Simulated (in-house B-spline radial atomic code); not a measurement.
# Fl²²⁺: excited configurations in jj coupling

How much energy does it take to promote electrons of Fl²²⁺ to other shells? Each configuration is solved by itself and compared with the reference.

The numbers are computed with in-house B-spline radial atomic code version 1 (Dirac-Hartree-Fock, average of configuration, Fermi nucleus, basis-set limit), except any that are marked as measured or tabulated.

### 1 Starting point

| Quantity | Value |
| --- | --- |
| element | flerovium (Z = 114) |
| charge | +22 |
| electrons | 92 |
| configuration | 1s2 2s2 2p6 3s2 3p6 3d10 4s2 4p6 4d10 4f14 5s2 5p6 5d10 5f-6 6s2 6p6 |
| Hamiltonian | Dirac-Coulomb |
| nucleus | Fermi, rms radius 6.104 fm |

In configurations, a minus sign after the shell means j = l − 1/2 and a plus sign j = l + 1/2; the count of electrons follows.

The configuration is taken from the isoelectronic series, and need not be the lowest at this charge.

Settings of the run:

```ini
Z = 114
electrons = 92.0
configuration = 1s2 2s2 2p6 3s2 3p6 3d10 4s2 4p6 4d10 4f14 5s2 5p6 5d10 5f-6 6s2 6p6
hamiltonian = dirac
method = hf
spin_polarised = False
nucleus = fermi
rms_radius = 6.103572572549927
mass_number = 290
atomic_mass = 290.191875
speed_of_light = 137.035999084
```

The reference is known from an earlier run: -49531.821272 hartree in all. Up to eight levels, counted from the top:

| orbital | occupation | energy (eV) | <r> (bohr) |
| --- | --- | --- | --- |
| 5p1/2 | 2 | -1304.29 | 0.4404 |
| 5p3/2 | 4 | -1042.98 | 0.5162 |
| 5d3/2 | 4 | -871.07 | 0.5380 |
| 5d5/2 | 6 | -818.54 | 0.5587 |
| 6s1/2 | 2 | -636.51 | 0.8035 |
| 5f5/2 | 6 | -612.89 | 0.5986 |
| 6p1/2 | 2 | -582.80 | 0.8267 |
| 6p3/2 | 4 | -497.05 | 0.9533 |

### 2 Configuration 1s2 2s2 2p6 3s2 3p6 3d10 4s2 4p6 4d10 4f14 5s2 5p6 5d10 5f-1 5f+5 6s2 6p-1 6p+4 9d-1

Settings of the run:

```ini
Z = 114
electrons = 92.0
configuration = 1s2 2s2 2p6 3s2 3p6 3d10 4s2 4p6 4d10 4f14 5s2 5p6 5d10 5f-1 5f+5 6s2 6p-1 6p+4 9d-1
hamiltonian = dirac
method = hf
spin_polarised = False
nucleus = fermi
rms_radius = 6.103572572549927
mass_number = 290
atomic_mass = 290.191875
speed_of_light = 137.035999084
```

Results of the run (chosen fields of its result record, rounded):

```text
status: converged
iterations: 9
energy [hartree]: {"total": -49513.6905414, "kinetic": 72187.4785235, "nuclear": -136621.376005, "coulomb": 15592.0583507, "exact_exchange": -671.8514109}
breit [hartree]: {"gaunt": 95.23091, "retardation": -9.566634, "frequency_dependence": -2.769265}
qed [hartree]: {"uehling": -35.494, "wichmann_kroll": 2.262722}
recoil [hartree]: 0.04402238
orbitals [hartree, bohr; first row names the columns]:
  - ["name", "occ", "eps", "<r>"]
  - ["1s1/2", 2.0, -7445.3441, 0.0094848]
  - ["2s1/2", 2.0, -1551.8931, 0.038859]
  - ["2p1/2", 2.0, -1512.7825, 0.029979]
  - ["2p3/2", 4.0, -1071.1556, 0.043714]
  - ["3s1/2", 2.0, -437.29218, 0.10331]
  - ["3p1/2", 2.0, -418.08658, 0.095336]
  - ["3p3/2", 4.0, -310.25333, 0.1197]
  - ["3d3/2", 4.0, -280.25578, 0.10204]
  - ["3d5/2", 6.0, -262.43429, 0.1086]
  - ["4s1/2", 2.0, -142.93253, 0.22155]
  - ["4p1/2", 2.0, -133.4218, 0.21692]
  - ["4p3/2", 4.0, -102.1337, 0.25999]
  - ["4d3/2", 4.0, -87.345348, 0.25115]
  - ["4d5/2", 6.0, -82.379102, 0.26259]
  - ["4f5/2", 6.0, -63.0388, 0.24181]
  - ["4f7/2", 8.0, -61.658459, 0.24695]
  - ["5s1/2", 2.0, -53.080427, 0.43407]
  - ["5p1/2", 2.0, -48.549976, 0.43982]
  - ["5p3/2", 4.0, -39.267655, 0.51516]
  - ["5d3/2", 4.0, -32.337256, 0.53557]
  - ["5d5/2", 6.0, -31.192496, 0.55672]
  - ["5f5/2", 1.0, -23.171491, 0.59483]
  - ["5f7/2", 5.0, -22.909066, 0.60492]
  - ["6s1/2", 2.0, -23.971771, 0.79887]
  - ["6p1/2", 1.0, -22.030434, 0.82221]
  - ["6p3/2", 4.0, -18.860668, 0.9444]
  - ["9d3/2", 1.0, -5.0533886, 3.3156]
sum_r [bohr^k]: {"-1": 1199.51, "1": 32.61445, "2": 28.79686}
energy_minus_base [hartree]: 18.1307302
```

It took 2.5 s on 1 thread, shared host.

energy_minus_base is the energy less that of the reference run.

### 3 Configuration 1s2 2s2 2p6 3s2 3p6 3d10 4s2 4p6 4d10 4f14 5s2 5p6 5d-3 5d+6 5f-5 5f+1 6s2 6p6 9d+1

Settings of the run:

```ini
Z = 114
electrons = 92.0
configuration = 1s2 2s2 2p6 3s2 3p6 3d10 4s2 4p6 4d10 4f14 5s2 5p6 5d-3 5d+6 5f-5 5f+1 6s2 6p6 9d+1
hamiltonian = dirac
method = hf
spin_polarised = False
nucleus = fermi
rms_radius = 6.103572572549927
mass_number = 290
atomic_mass = 290.191875
speed_of_light = 137.035999084
```

From the record:

```text
status: converged
iterations: 9
energy [hartree]: {"total": -49504.5324377, "kinetic": 72192.0225527, "nuclear": -136586.805011, "coulomb": 15561.3756775, "exact_exchange": -671.12565698}
breit [hartree]: {"gaunt": 95.27092, "retardation": -9.565935, "frequency_dependence": -2.766931}
qed [hartree]: {"uehling": -35.50177, "wichmann_kroll": 2.263294}
recoil [hartree]: 0.04400207
orbitals [hartree, bohr; first row names the columns]:
  - ["name", "occ", "eps", "<r>"]
  - ["1s1/2", 2.0, -7445.7218, 0.0094848]
  - ["2s1/2", 2.0, -1552.3372, 0.038859]
  - ["2p1/2", 2.0, -1513.224, 0.029978]
  - ["2p3/2", 4.0, -1071.6051, 0.043713]
  - ["3s1/2", 2.0, -437.71128, 0.10331]
  - ["3p1/2", 2.0, -418.56487, 0.095337]
  - ["3p3/2", 4.0, -310.63688, 0.11969]
  - ["3d3/2", 4.0, -280.7637, 0.10206]
  - ["3d5/2", 6.0, -262.78388, 0.10858]
  - ["4s1/2", 2.0, -143.31912, 0.22153]
  - ["4p1/2", 2.0, -133.83005, 0.21686]
  - ["4p3/2", 4.0, -102.50467, 0.2599]
  - ["4d3/2", 4.0, -87.723658, 0.2515]
  - ["4d5/2", 6.0, -82.738092, 0.26239]
  - ["4f5/2", 6.0, -63.531382, 0.24151]
  - ["4f7/2", 8.0, -61.954611, 0.24694]
  - ["5s1/2", 2.0, -53.358864, 0.43335]
  - ["5p1/2", 2.0, -48.921959, 0.43871]
  - ["5p3/2", 4.0, -39.415798, 0.51406]
  - ["5d3/2", 3.0, -32.96601, 0.53455]
  - ["5d5/2", 6.0, -31.186212, 0.55515]
  - ["5f5/2", 5.0, -23.419848, 0.59252]
  - ["5f7/2", 1.0, -23.062891, 0.60201]
  - ["6s1/2", 2.0, -24.198616, 0.79601]
  - ["6p1/2", 2.0, -22.169651, 0.81887]
  - ["6p3/2", 4.0, -18.961002, 0.94068]
  - ["9d5/2", 1.0, -4.989998, 3.3597]
sum_r [bohr^k]: {"-1": 1199.207, "1": 32.84031, "2": 29.3988}
energy_minus_base [hartree]: 27.2888339
```

It took 2.5 s on 1 thread, shared host.

### 4 Configuration 1s2 2s2 2p6 3s2 3p6 3d10 4s2 4p6 4d10 4f14 5s2 5p6 5d10 5f-6 6s2 6p-1 6p+4 10s1

Settings of the run:

```ini
Z = 114
electrons = 92.0
configuration = 1s2 2s2 2p6 3s2 3p6 3d10 4s2 4p6 4d10 4f14 5s2 5p6 5d10 5f-6 6s2 6p-1 6p+4 10s1
hamiltonian = dirac
method = hf
spin_polarised = False
nucleus = fermi
rms_radius = 6.103572572549927
mass_number = 290
atomic_mass = 290.191875
speed_of_light = 137.035999084
```

From the record:

```text
status: converged
iterations: 9
energy [hartree]: {"total": -49515.1025229, "kinetic": 72192.545688, "nuclear": -136631.652277, "coulomb": 15598.4146266, "exact_exchange": -674.410560523}
breit [hartree]: {"gaunt": 95.27087, "retardation": -9.566456, "frequency_dependence": -2.76806}
qed [hartree]: {"uehling": -35.49507, "wichmann_kroll": 2.262778}
recoil [hartree]: 0.04401846
orbitals [hartree, bohr; first row names the columns]:
  - ["name", "occ", "eps", "<r>"]
  - ["1s1/2", 2.0, -7445.2603, 0.0094848]
  - ["2s1/2", 2.0, -1551.8062, 0.038859]
  - ["2p1/2", 2.0, -1512.6969, 0.029979]
  - ["2p3/2", 4.0, -1071.0647, 0.043713]
  - ["3s1/2", 2.0, -437.21624, 0.10331]
  - ["3p1/2", 2.0, -418.06942, 0.095348]
  - ["3p3/2", 4.0, -310.14175, 0.1197]
  - ["3d3/2", 4.0, -280.30772, 0.10207]
  - ["3d5/2", 6.0, -262.26686, 0.10859]
  - ["4s1/2", 2.0, -142.88098, 0.22156]
  - ["4p1/2", 2.0, -133.39944, 0.2169]
  - ["4p3/2", 4.0, -102.07493, 0.25998]
  - ["4d3/2", 4.0, -87.333657, 0.2513]
  - ["4d5/2", 6.0, -82.304142, 0.26249]
  - ["4f5/2", 6.0, -63.138485, 0.24132]
  - ["4f7/2", 8.0, -61.500962, 0.24714]
  - ["5s1/2", 2.0, -53.055219, 0.43421]
  - ["5p1/2", 2.0, -48.730411, 0.44079]
  - ["5p3/2", 4.0, -39.134956, 0.51527]
  - ["5d3/2", 4.0, -32.795427, 0.53614]
  - ["5d5/2", 6.0, -30.874331, 0.5573]
  - ["5f5/2", 6.0, -23.290342, 0.59527]
  - ["6s1/2", 2.0, -23.985123, 0.79934]
  - ["6p1/2", 1.0, -22.122513, 0.82079]
  - ["6p3/2", 4.0, -18.86024, 0.94588]
  - ["10s1/2", 1.0, -4.6694852, 3.7152]
sum_r [bohr^k]: {"-1": 1199.6, "1": 32.97867, "2": 31.82426}
energy_minus_base [hartree]: 16.7187487
```

It took 2.2 s on 1 thread, shared host.

### 5 1s2 2s2 2p6 3s2 3p6 3d10 4s2 4p6 4d10 4f14 5s2 5p6 5d10 5f-1 5f+5 6s2 6p-1 6p+4 7s1

Settings of the run:

```ini
Z = 114
electrons = 92.0
configuration = 1s2 2s2 2p6 3s2 3p6 3d10 4s2 4p6 4d10 4f14 5s2 5p6 5d10 5f-1 5f+5 6s2 6p-1 6p+4 7s1
hamiltonian = dirac
method = hf
spin_polarised = False
nucleus = fermi
rms_radius = 6.103572572549927
mass_number = 290
atomic_mass = 290.191875
speed_of_light = 137.035999084
```

From the record:

```text
status: converged
iterations: 9
energy [hartree]: {"total": -49521.889542, "kinetic": 72200.8305907, "nuclear": -136683.286003, "coulomb": 15632.6800505, "exact_exchange": -672.114180638}
breit [hartree]: {"gaunt": 95.24299, "retardation": -9.568152, "frequency_dependence": -2.768672}
qed [hartree]: {"uehling": -35.50156, "wichmann_kroll": 2.26315}
recoil [hartree]: 0.04402181
orbitals [hartree, bohr; first row names the columns]:
  - ["name", "occ", "eps", "<r>"]
  - ["1s1/2", 2.0, -7444.8525, 0.0094848]
  - ["2s1/2", 2.0, -1551.4241, 0.038859]
  - ["2p1/2", 2.0, -1512.3052, 0.029979]
  - ["2p3/2", 4.0, -1070.6848, 0.043714]
  - ["3s1/2", 2.0, -436.83356, 0.10331]
  - ["3p1/2", 2.0, -417.62295, 0.095337]
  - ["3p3/2", 4.0, -309.79212, 0.1197]
  - ["3d3/2", 4.0, -279.79212, 0.10204]
  - ["3d5/2", 6.0, -261.97206, 0.1086]
  - ["4s1/2", 2.0, -142.4838, 0.22155]
  - ["4p1/2", 2.0, -132.96737, 0.21693]
  - ["4p3/2", 4.0, -101.68346, 0.26001]
  - ["4d3/2", 4.0, -86.892256, 0.25117]
  - ["4d5/2", 6.0, -81.928184, 0.26261]
  - ["4f5/2", 6.0, -62.585632, 0.24183]
  - ["4f7/2", 8.0, -61.205911, 0.24698]
  - ["5s1/2", 2.0, -52.651513, 0.43408]
  - ["5p1/2", 2.0, -48.113693, 0.43994]
  - ["5p3/2", 4.0, -38.840827, 0.51542]
  - ["5d3/2", 4.0, -31.909479, 0.53593]
  - ["5d5/2", 6.0, -30.768439, 0.5571]
  - ["5f5/2", 1.0, -22.749759, 0.5956]
  - ["5f7/2", 5.0, -22.488969, 0.60572]
  - ["6s1/2", 2.0, -23.593452, 0.79968]
  - ["6p1/2", 1.0, -21.639989, 0.82397]
  - ["6p3/2", 4.0, -18.49539, 0.94876]
  - ["7s1/2", 1.0, -13.257723, 1.3328]
sum_r [bohr^k]: {"-1": 1200.053, "1": 30.66304, "2": 18.57721}
energy_minus_base [hartree]: 9.9317296
```

Wall time 2.3 s (1 thread, shared host).

### 6 All configurations in order

| net move | configuration | energy above the reference (eV) | largest <r> (bohr) |
| --- | --- | --- | --- |
| 5×5f5/2, 6p1/2 → 5×5f7/2, 7s | 1s2 2s2 2p6 3s2 3p6 3d10 4s2 4p6 4d10 4f14 5s2 5p6 5d10 5f-1 5f+5 6s2 6p-1 6p+4 7s1 | 270.26 | 1.33 |
| 6p1/2 → 10s | 1s2 2s2 2p6 3s2 3p6 3d10 4s2 4p6 4d10 4f14 5s2 5p6 5d10 5f-6 6s2 6p-1 6p+4 10s1 | 454.94 | 3.72 |
| 5×5f5/2, 6p1/2 → 5×5f7/2, 9d3/2 | 1s2 2s2 2p6 3s2 3p6 3d10 4s2 4p6 4d10 4f14 5s2 5p6 5d10 5f-1 5f+5 6s2 6p-1 6p+4 9d-1 | 493.36 | 3.32 |
| 5d3/2, 5f5/2 → 5f7/2, 9d5/2 | 1s2 2s2 2p6 3s2 3p6 3d10 4s2 4p6 4d10 4f14 5s2 5p6 5d-3 5d+6 5f-5 5f+1 6s2 6p6 9d+1 | 742.57 | 3.36 |

**Reading.** The energies run from 270.26 eV (5×5f5/2, 6p1/2 → 5×5f7/2, 7s) to 742.57 eV (5d3/2, 5f5/2 → 5f7/2, 9d5/2). 1 of them lies more than 2 % above the ionisation threshold that Koopmans' theorem gives (497.05 eV), where such states can decay by emitting an electron. These are averages over configurations, without correlation, not spectroscopic levels.
